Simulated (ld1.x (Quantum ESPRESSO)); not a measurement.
# An RRKJ potential for europium, from input to tests, part 2 of 2

Task: generate the file, and judge it by its errors in other configurations, its logarithmic derivatives, its ghosts and its cutoff.

ld1.x (Quantum ESPRESSO) 7.5; PBE, scalar-relativistic. The steps go on from the part before.

### Step 3. Transferability test

Input file Eu.test.in:

```
 &input
   title='Eu', zed=63., rel=1, dft='PBE', iswitch=2,
   config='[Xe] 4f7 5d0 6s2 6p0'
 /
 &test
   file_pseudo='Eu.UPF', nconf=8,
   configts(1)='4f7 5d0 6s2 6p0',
   configts(2)='4f7 5d0 6s1 6p0',
   configts(3)='4f7 5d0 6s0 6p0',
   configts(4)='4f6 5d0 6s0 6p0',
   configts(5)='4f6 5d1 6s2 6p0',
   configts(6)='4f7 5d0 6s0 6p1',
   configts(7)='4f7 5d0 6s1.5 6p0',
   configts(8)='4f7 5d0.5 6s1.5 6p0'
 /
```

Started as:

```bash
$ ld1.x < Eu.test.in > Eu.test.out
```

Eu.test.out, the pseudopotential blocks, each with the warnings that came before it:

```text
     Warning: n=4, l=3 expected 0 nodes, found 1
     ---------------------- Testing the pseudopotential ----------------------

     Eu
     scalar relativistic calculation

     atomic number is 63.00   valence charge is  9.00
     dft =PBE   lsd =0 sic =0 latt =0  beta=0.20 tr2=1.0E-14
     mesh =1261 r(mesh) = 100.16965 xmin = -7.00 dx = 0.01250

     n l     nl             e AE (Ry)        e PS (Ry)    De AE-PS (Ry)
     4 3     4F   1( 7.00)       -0.19965       -0.19965        0.00000
     3 2     5D   1( 0.00)       -0.11443       -0.11443        0.00000
     1 0     6S   1( 2.00)       -0.26626       -0.26626        0.00000
     2 1     6P   1( 0.00)       -0.08792       -0.08792        0.00000

     eps = 8.4E-15  iter = 22

     Etot =  -21688.134426 Ry,  -10844.067213 Ha, -295082.101416 eV
     Etotps =   -54.417185 Ry,     -27.208592 Ha,    -740.383519 eV

     Ekin =     213.104527 Ry,     106.552263 Ha,    2899.434796 eV
     Encl =     -90.038718 Ry,     -45.019359 Ha,   -1225.039170 eV
     Ehrt =      55.660357 Ry,      27.830178 Ha,     757.297731 eV
     Ecxc =     -10.919561 Ry,      -5.459780 Ha,    -148.568195 eV
     Epseu=    -222.223789 Ry,    -111.111895 Ha,   -3023.508681 eV

     ---------------------- End of pseudopotential test ----------------------

     ---------------------- Testing the pseudopotential ----------------------

     Eu
     scalar relativistic calculation

     atomic number is 63.00   valence charge is  9.00
     dft =PBE   lsd =0 sic =0 latt =0  beta=0.20 tr2=1.0E-14
     mesh =1261 r(mesh) = 100.16965 xmin = -7.00 dx = 0.01250

     n l     nl             e AE (Ry)        e PS (Ry)    De AE-PS (Ry)
     4 3     4F   1( 7.00)       -0.65419       -0.65039       -0.00380
     3 2     5D   1( 0.00)       -0.52385       -0.52044       -0.00340
     1 0     6S   1( 1.00)       -0.62670       -0.62221       -0.00449
     2 1     6P   1( 0.00)       -0.39243       -0.39024       -0.00220

     eps = 5.9E-15  iter = 28

     Etot =  -21687.692061 Ry,  -10843.846031 Ha, -295076.082731 eV
     Etotps =   -53.975726 Ry,     -26.987863 Ha,    -734.377158 eV
     dEtot_ae =       0.442365 Ry
     dEtot_ps =       0.441459 Ry,   Delta E=       0.000906 Ry

     Ekin =     213.613524 Ry,     106.806762 Ha,    2906.360053 eV
     Encl =     -85.934971 Ry,     -42.967486 Ha,   -1169.204848 eV
     Ehrt =      51.896860 Ry,      25.948430 Ha,     706.092747 eV
     Ecxc =     -10.665469 Ry,      -5.332734 Ha,    -145.111096 eV
     Epseu=    -222.885669 Ry,    -111.442834 Ha,   -3032.514014 eV

     ---------------------- End of pseudopotential test ----------------------

     ---------------------- Testing the pseudopotential ----------------------

     Eu
     scalar relativistic calculation

     atomic number is 63.00   valence charge is  9.00
     dft =PBE   lsd =0 sic =0 latt =0  beta=0.20 tr2=1.0E-14
     mesh =1261 r(mesh) = 100.16965 xmin = -7.00 dx = 0.01250

     n l     nl             e AE (Ry)        e PS (Ry)    De AE-PS (Ry)
     4 3     4F   1( 7.00)       -1.18690       -1.17574       -0.01116  !
     3 2     5D   1( 0.00)       -1.00115       -0.97557       -0.02558  !
     1 0     6S   1( 0.00)       -1.02646       -0.98398       -0.04248  !
     2 1     6P   1( 0.00)       -0.72712       -0.68987       -0.03725  !

     eps = 2.0E-16  iter = 12

     Etot =  -21686.866256 Ry,  -10843.433128 Ha, -295064.847080 eV
     Etotps =   -53.170177 Ry,     -26.585089 Ha,    -723.417115 eV
     dEtot_ae =       1.268170 Ry
     dEtot_ps =       1.247008 Ry,   Delta E=       0.021163 Ry

     Ekin =     214.441174 Ry,     107.220587 Ha,    2917.620809 eV
     Encl =     -81.182478 Ry,     -40.591239 Ha,   -1104.543883 eV
     Ehrt =      47.973545 Ry,      23.986773 Ha,     652.713335 eV
     Ecxc =     -10.445260 Ry,      -5.222630 Ha,    -142.115003 eV
     Epseu=    -223.957159 Ry,    -111.978579 Ha,   -3047.092373 eV

     ---------------------- End of pseudopotential test ----------------------

     ---------------------- Testing the pseudopotential ----------------------

     Eu
     scalar relativistic calculation

     atomic number is 63.00   valence charge is  9.00
     dft =PBE   lsd =0 sic =0 latt =0  beta=0.20 tr2=1.0E-14
     mesh =1261 r(mesh) = 100.16965 xmin = -7.00 dx = 0.01250

     n l     nl             e AE (Ry)        e PS (Ry)    De AE-PS (Ry)
     4 3     4F   1( 6.00)       -2.43265       -2.76571        0.33306  !
     3 2     5D   1( 0.00)       -1.80639       -1.82277        0.01638  !
     1 0     6S   1( 0.00)       -1.63452       -1.59928       -0.03524  !
     2 1     6P   1( 0.00)       -1.24859       -1.17923       -0.06935  !

     eps = 6.1E-15  iter =  9

     Etot =  -21685.072764 Ry,  -10842.536382 Ha, -295040.445375 eV
     Etotps =   -51.224630 Ry,     -25.612315 Ha,    -696.946598 eV
     dEtot_ae =       3.061663 Ry
     dEtot_ps =       3.192555 Ry,   Delta E=      -0.130892 Ry

     Ekin =     193.988125 Ry,      96.994063 Ha,    2639.342903 eV
     Encl =     -71.050460 Ry,     -35.525230 Ha,    -966.690752 eV
     Ehrt =      37.233835 Ry,      18.616917 Ha,     506.592129 eV
     Ecxc =      -9.011361 Ry,      -4.505680 Ha,    -122.605810 eV
     Epseu=    -202.384770 Ry,    -101.192385 Ha,   -2753.585069 eV

     ---------------------- End of pseudopotential test ----------------------

     ---------------------- Testing the pseudopotential ----------------------

     Eu
     scalar relativistic calculation

     atomic number is 63.00   valence charge is  9.00
     dft =PBE   lsd =0 sic =0 latt =0  beta=0.20 tr2=1.0E-14
     mesh =1261 r(mesh) = 100.16965 xmin = -7.00 dx = 0.01250

     n l     nl             e AE (Ry)        e PS (Ry)    De AE-PS (Ry)
     4 3     4F   1( 6.00)       -0.61469       -0.86241        0.24772  !
     3 2     5D   1( 1.00)       -0.19396       -0.22409        0.03013  !
     1 0     6S   1( 2.00)       -0.29836       -0.29517       -0.00319
     2 1     6P   1( 0.00)       -0.09807       -0.08834       -0.00973  !

     eps = 8.0E-15  iter = 23

     Etot =  -21687.884905 Ry,  -10843.942453 Ha, -295078.706505 eV
     Etotps =   -54.064646 Ry,     -27.032323 Ha,    -735.586976 eV
     dEtot_ae =       0.249521 Ry
     dEtot_ps =       0.352539 Ry,   Delta E=      -0.103018 Ry

     Ekin =     194.119581 Ry,      97.059790 Ha,    2641.131443 eV
     Encl =     -87.018355 Ry,     -43.509177 Ha,   -1183.945033 eV
     Ehrt =      50.995402 Ry,      25.497701 Ha,     693.827786 eV
     Ecxc =     -10.060421 Ry,      -5.030210 Ha,    -136.878999 eV
     Epseu=    -202.100852 Ry,    -101.050426 Ha,   -2749.722174 eV

     ---------------------- End of pseudopotential test ----------------------

     ---------------------- Testing the pseudopotential ----------------------

     Eu
     scalar relativistic calculation

     atomic number is 63.00   valence charge is  9.00
     dft =PBE   lsd =0 sic =0 latt =0  beta=0.20 tr2=1.0E-14
     mesh =1261 r(mesh) = 100.16965 xmin = -7.00 dx = 0.01250

     n l     nl             e AE (Ry)        e PS (Ry)    De AE-PS (Ry)
     4 3     4F   1( 7.00)       -0.74544       -0.75151        0.00608  !
     3 2     5D   1( 0.00)       -0.59438       -0.58705       -0.00733  !
     1 0     6S   1( 0.00)       -0.67915       -0.66678       -0.01237  !
     2 1     6P   1( 1.00)       -0.44195       -0.43714       -0.00481

     eps = 2.3E-15  iter = 17

     Etot =  -21687.456187 Ry,  -10843.728094 Ha, -295072.873505 eV
     Etotps =   -53.744749 Ry,     -26.872375 Ha,    -731.234565 eV
     dEtot_ae =       0.678239 Ry
     dEtot_ps =       0.672436 Ry,   Delta E=       0.005803 Ry

     Ekin =     214.257829 Ry,     107.128915 Ha,    2915.126277 eV
     Encl =     -85.050140 Ry,     -42.525070 Ha,   -1157.166105 eV
     Ehrt =      51.129379 Ry,      25.564689 Ha,     695.650637 eV
     Ecxc =     -10.619196 Ry,      -5.309598 Ha,    -144.481518 eV
     Epseu=    -223.462622 Ry,    -111.731311 Ha,   -3040.363855 eV

     ---------------------- End of pseudopotential test ----------------------

     ---------------------- Testing the pseudopotential ----------------------

     Eu
     scalar relativistic calculation

     atomic number is 63.00   valence charge is  9.00
     dft =PBE   lsd =0 sic =0 latt =0  beta=0.20 tr2=1.0E-14
     mesh =1261 r(mesh) = 100.16965 xmin = -7.00 dx = 0.01250

     n l     nl             e AE (Ry)        e PS (Ry)    De AE-PS (Ry)
     4 3     4F   1( 7.00)       -0.41607       -0.41426       -0.00181
     3 2     5D   1( 0.00)       -0.30942       -0.30860       -0.00082
     1 0     6S   1( 1.50)       -0.44062       -0.44005       -0.00056
     2 1     6P   1( 0.00)       -0.23383       -0.23390        0.00007

     eps = 8.9E-15  iter = 39

     Etot =  -21687.958331 Ry,  -10843.979166 Ha, -295079.705522 eV
     Etotps =   -54.241088 Ry,     -27.120544 Ha,    -737.987603 eV
     dEtot_ae =       0.176095 Ry
     dEtot_ps =       0.176097 Ry,   Delta E=      -0.000002 Ry

     Ekin =     213.332670 Ry,     106.666335 Ha,    2902.538845 eV
     Encl =     -88.081229 Ry,     -44.040614 Ha,   -1198.406171 eV
     Ehrt =      53.816181 Ry,      26.908090 Ha,     732.206438 eV
     Ecxc =     -10.793006 Ry,      -5.396503 Ha,    -146.846328 eV
     Epseu=    -222.515704 Ry,    -111.257852 Ha,   -3027.480387 eV

     ---------------------- End of pseudopotential test ----------------------

     Warning: convergence not achieved
     Warning: n=2, l=1 expected 0 nodes, found 3
     Warning: n=3, l=2 expected 0 nodes, found 1
     ---------------------- Testing the pseudopotential ----------------------

     Eu
     scalar relativistic calculation

     atomic number is 63.00   valence charge is  9.00
     dft =PBE   lsd =0 sic =0 latt =0  beta=0.20 tr2=1.0E-14
     mesh =1261 r(mesh) = 100.16965 xmin = -7.00 dx = 0.01250

     n l     nl             e AE (Ry)        e PS (Ry)    De AE-PS (Ry)
     4 3     4F   1( 7.00)       -0.15962       -0.03599       -0.12363  !
     3 2     5D   1( 0.50)       -0.09278       -0.03314       -0.05964  !
     1 0     6S   1( 1.50)       -0.25218       -0.00000       -0.25218  !
     2 1     6P   1( 0.00)       -0.08195       -0.08195        0.00000

     eps = 5.6E-01  iter =201

     Etot =  -21688.056553 Ry,  -10844.028277 Ha, -295081.041895 eV
     Etotps =    -2.187754 Ry,      -1.093877 Ha,     -29.765904 eV
     dEtot_ae =       0.077873 Ry
     dEtot_ps =      52.229431 Ry,   Delta E=     -52.151558 Ry

     Ekin =      15.224333 Ry,       7.612166 Ha,     207.137597 eV
     Encl =     -17.932025 Ry,      -8.966013 Ha,    -243.977635 eV
     Ehrt =       2.444169 Ry,       1.222085 Ha,      33.254617 eV
     Ecxc =      -1.924230 Ry,      -0.962115 Ha,     -26.180483 eV

     ---------------------- End of pseudopotential test ----------------------
```

1 test gave no usable energy difference (4f7 5d0.5 6s1.5 6p0).

The tests as a table, with energies relative to 4f7 5d0 6s2 6p0. The frozen-core shift comes from a second all-electron run, not shown, with the core orbitals held at their reference shape; it is that run's ΔE less the relaxed one.

| valence configuration | charge | ΔE all-electron (eV) | error AE − PS (meV) | frozen-core shift (meV) |
| --- | --- | --- | --- | --- |
| 4f7 5d0 6s1 6p0 | +1 | 6.019 | +12 | +8.5 |
| 4f7 5d0 6s0 6p0 | +2 | 17.254 | +288 | +57 |
| 4f6 5d0 6s0 6p0 | +3 | 41.656 | -1781 | +1717 |
| 4f6 5d1 6s2 6p0 | 0 | 3.395 | -1402 | +554 |
| 4f7 5d0 6s0 6p1 | +1 | 9.228 | +79 | +25 |
| 4f7 5d0 6s1.5 6p0 | +0.5 | 2.396 | 0.0 | +2.1 |

### Step 4. Does it scatter like the atom?

Taken from the files of the generation run. The phase is arctan(r·u′/u) with u = r·R, unwrapped, with energies in Ry. A pole is an energy at which the radial function vanishes at the test radius. The pseudo phase is shifted by a multiple of π to meet the all-electron one at the reference energy. Levels narrower than the energy grid can be missing from the poles. The last column is the largest difference on the grid between −1 and +1 Ry.

| channel | radius (bohr) | reference (Ry) | poles AE | poles PS | window around the reference with phases within 0.05 rad (Ry) | largest difference near zero (rad) |
| --- | --- | --- | --- | --- | --- | --- |
| s | 4.54 | -0.27 | 0.22, 2.99 | 0.21, 2.25, 4.59 | below 0.8 | 0.067 |
| p | 4.54 | -0.09 | -1.75, 0.79, 3.77 | 0.73, 3.01 | -1.7 to 1.2 | 0.024 |
| d | 4.54 | -0.11 | 0.05, 1.94 | 0.05, 2.23 | below 0.5 | 0.431 |
| f | 4.54 | -0.20 | -0.19, 1.47, 3.79 | -0.19, 1.89 | below 0.3 | 0.448 |

Phases (rad) along the scan:

```tsv
E (Ry)	f AE	f PS	d AE	d PS
-2.00	1.425	1.425	1.412	1.412
-1.52	1.407	1.407	1.387	1.387
-1.04	1.380	1.381	1.345	1.345
-0.56	1.334	1.336	1.236	1.237
-0.08	-1.879	-1.872	-1.173	-1.173
0.40	-2.251	-2.167	-1.899	-1.877
0.88	-4.263	-3.937	-3.639	-3.207
1.36	-4.673	-4.562	-4.548	-4.474
1.84	-4.833	-4.702	-4.694	-4.647
2.32	-5.273	-4.788	-4.780	-4.724
2.80	-7.548	-4.898	-4.899	-4.785
3.28	-7.772	-5.298	-5.519	-4.866
3.76	-7.850	-7.391	-7.552	-5.081
4.24	-7.910	-7.704	-7.748	-6.894
4.72	-8.000	-7.788	-7.815	-7.630
```

### Step 5. Plane-wave convergence, by spherical Bessel functions

This step uses the generator's waves and projectors in a separate script. Basis: spherical Bessel functions vanishing at 20 bohr, q² up to the cutoff; potential fixed at the reference.

All-electron valence levels (Ry): 6p -0.0879, 5d -0.1144, 4f -0.1996, 6s -0.2663. The lowest levels of each channel (Ry) by cutoff; the last column sums, over occupied levels, occupation times the distance from the level at 400 Ry. A positive value at high cutoff is not a bound level.

```tsv
cutoff (Ry)	p #1	d #1	f #1	s #1	Σ f·Δε (mRy)
8	-0.0879	-0.0863	0.0922	-0.2660	2043.8
15	-0.0879	-0.1142	0.0922	-0.2662	2043.4
25	-0.0879	-0.1144	0.0922	-0.2663	2043.4
40	-0.0879	-0.1144	0.0922	-0.2663	2043.4
55	-0.0879	-0.1144	0.0922	-0.2663	2043.4
90	-0.0879	-0.1144	0.0922	-0.2663	2043.4
120	-0.0879	-0.1144	0.0922	-0.2663	2043.3
180	-0.0879	-0.1144	0.0920	-0.2663	2042.1
260	-0.0879	-0.1144	-0.1917	-0.2663	56.2
300	-0.0879	-0.1144	-0.1991	-0.2663	4.2
400	-0.0879	-0.1144	-0.1997	-0.2663	0.0
```

The sum stays within 10 mRy from 300 Ry and within 1 mRy only somewhere over 300 Ry. The sum leaves out empty levels, which can need more. Ghost test: no level below the all-electron spectrum of its channel (p, d, f, s tested).

### Step 6. Summary of results

This closing draws on all 2 parts.

```
                                                quantity                                             value
               cutoffs for 10 and 1 mRy, occupied levels                            300 Ry and over 300 Ry
                                            bound ghosts                                        none found
                            largest test error (AE − PS)  -1781 meV, for 4f6 5d0 6s0 6p0 (1 test unsolved)
largest phase difference near zero energy, channels read                                         0.448 rad
```

In words: The worst unpolarised test, 4f6 5d0 6s0 6p0, is off by 1781 meV on 41.7 eV; by total energies transferability rates as poor. Freezing the core accounts for most of it. Of the tests 1 gave no usable energy difference, which is a warning in itself. The potential is very hard: the looser tolerance needs 300 Ry. The tighter tolerance needs over 300 Ry, and converged work needs a cutoff nearer that. The slowest occupied level is 4f: taken alone it needs 300 Ry to come within 1 mRy, against 8 Ry for 6s. The Bessel-basis test finds no level below the valence levels. Of the channels read, f scatters worst near zero energy, by up to 0.45 rad. All of this concerns the isolated atom, not yet a solid.

Time and hardware: the calculation behind this took 5.3 s on one thread of Arm Neoverse V2. The machine was shared, so the time is rough.
